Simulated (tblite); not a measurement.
# C3H11AlO2S2: the cost of one run

Programs: tblite 0.8.0 and PySCF 2.14.0, with density-fitted response routines of our own. Each step states its level of theory. These are calculated values for one molecule, in the gas phase or a continuum, unless marked as measured. Atoms count from 0, in the outputs and in this text.

### 1 Starting geometry

19 atoms, charge 0, multiplicity 1; geometry from: force field or distance geometry start.

Bonds of the start (Å): C0–S1 1.73, S1–Al2 2.17, S1–C3 1.74, C3–S4 1.77, S4–C5 1.76, S4–O6 1.51, S4–O7 1.52, C0–H8 1.11, C0–H9 1.12, C0–H10 1.10, Al2–H11 1.60, Al2–H12 1.62, Al2–H13 1.61, C3–H14 1.14, C3–H15 1.11, C5–H16 1.12, C5–H17 1.10, C5–H18 1.12.

### 2 Relaxing the molecule with GFN2-xTB

The job: settings as JSON, then the geometry in Å.

```
{"job": {"kind": "relax", "xc": "GFN2-xTB", "basis": "xTB"}, "charge": 0, "multiplicity": 1}
C     -1.259700     1.636200    -0.878600
S     -1.135300     0.048400    -0.205300
Al    -2.950000    -0.962200     0.418200
C      0.328000    -0.301900     0.674300
S      1.682700    -0.107900    -0.443800
C      3.213600    -0.449200     0.362700
O      1.657500     1.266700    -1.059900
O      1.429500    -1.080400    -1.582700
H     -2.173300     2.165800    -0.530700
H     -1.295100     1.512700    -1.995100
H     -0.406300     2.266700    -0.600200
H     -3.616600    -0.385900     1.754700
H     -4.072700    -0.761200    -0.731900
H     -2.762000    -2.551200     0.606000
H      0.481200     0.480600     1.482100
H      0.350600    -1.282300     1.202800
H      4.024800    -0.027800    -0.292100
H      3.279200    -1.542600     0.461300
H      3.214300     0.084700     1.350800
```

The run is started by

```console
OMP_NUM_THREADS=1 python probes_run.py task.json out
```

One launch serves the whole session: the jobs run in the order shown.

**Question.** How long does this first job take on 1 thread of Arm Neoverse V1, shared host, and how much memory does it need?

About 1.4 s, with a peak of 0.18 GiB.
